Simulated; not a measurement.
**In3GaTe4: one candidate structure**

Where does In3GaTe4 go from the start given, VCu3S4 type (P-43m, No. 215)?

Computed with an electronic-structure code (DFT PBE, scalar-relativistic, plane waves, PAW, unless a step's input says otherwise).

## 1. The starting structure

The structure is cubic, space group P-43m (No. 215). The conventional cell has a = 6.538 Å, b = 6.538 Å, c = 6.538 Å, α = 90.00°, β = 90.00°, γ = 90.00°. In (site symmetry -42m) is surrounded by 4 Te at 2.78 Å. Ga (site symmetry -43m) is surrounded by 4 Te at 2.66 Å. Around Te (site symmetry 3m) lie 1 Ga at 2.66 Å and 3 In at 2.78 Å.

Structure file:

```xyz
8
Lattice="6.5382 0.0000 0.0000 0.0000 6.5382 0.0000 0.0000 0.0000 6.5382" Properties=species:S:1:pos:R:3 pbc="T T T"
In    3.2691    0.0000    0.0000
In    0.0000    3.2691    0.0000
In    0.0000    0.0000    3.2691
Ga    0.0000    0.0000    0.0000
Te    1.5365    1.5365    1.5365
Te    1.5365    5.0017    5.0017
Te    5.0017    5.0017    1.5365
Te    5.0017    1.5365    5.0017
```

(A quick probe on a coarse mesh, which set the mesh and smearing, is not shown.)

## 3. Coarse relaxation

input.yaml

```yaml
crystal:
  lattice:
    - [6.5382071368, 0.0, 0.0]
    - [0.0, 6.5382071368, 0.0]
    - [0.0, 0.0, 6.5382071368]
  atoms:
    - { symbol: In, position: [0.5, 0.0, 0.0] }
    - { symbol: In, position: [0.0, 0.5, 0.0] }
    - { symbol: In, position: [0.0, 0.0, 0.5] }
    - { symbol: Ga, position: [0.0, 0.0, 0.0] }
    - { symbol: Te, position: [0.235, 0.235, 0.235] }
    - { symbol: Te, position: [0.235, 0.765, 0.765] }
    - { symbol: Te, position: [0.765, 0.765, 0.235] }
    - { symbol: Te, position: [0.765, 0.235, 0.765] }
basis:
  ecutwfc: 420
kpoints:
  mp_grid: { grid: [4, 4, 4] }
hamiltonian:
  xc: pbe
scf:
  occupations: { method: gaussian, width: 0.1 }
  lower_state_search: "off"
output:
  forces: true
  stress: true
  eigenvalues: true
relax:
  adjacent_minimum: "off"
  f_tol: 0.04
  max_steps: 70
  cell: { stress_tol: 0.4 }
```

Command:

```console
> dft run input.yaml --threads 1 --pin off --max-ram 2560MiB --backend cpu --events-out ev --progress --plain --runs-dir out
```

The session goes on with these runs: the relaxation.

What does the calculation give?

As calculated:

Formation energies count from the elements, computed with the same settings in runs not shown here.

| quantity | value |
| --- | --- |
| cell | a = 7.506 Å, b = 7.506 Å, c = 7.506 Å, α = 90.00°, β = 90.00°, γ = 90.00° |
| space group | P-43m (No. 215) |
| volume | 52.87 Å³/atom |
| gap on the mesh | none (metal) |
| formation energy from the elements | -0.190 eV/atom |

What this shows: The space group stayed P-43m, and from the first guess the volume went from 34.94 to 52.87 Å³/atom. With -0.19 eV/atom it lies under the elements, which doesn't yet make it stable against other compounds of them. The runs treat Te without spin-orbit coupling.

Wall time of the runs with 8 atoms in the input: PBE single point, 18 s; PBE cell relaxation (2 runs), 4 to 4.6 min each. They ran on one thread of Arm Neoverse V1. This isn't a like-for-like benchmark. The hosts were shared, so the times are rough. The program was a development build.
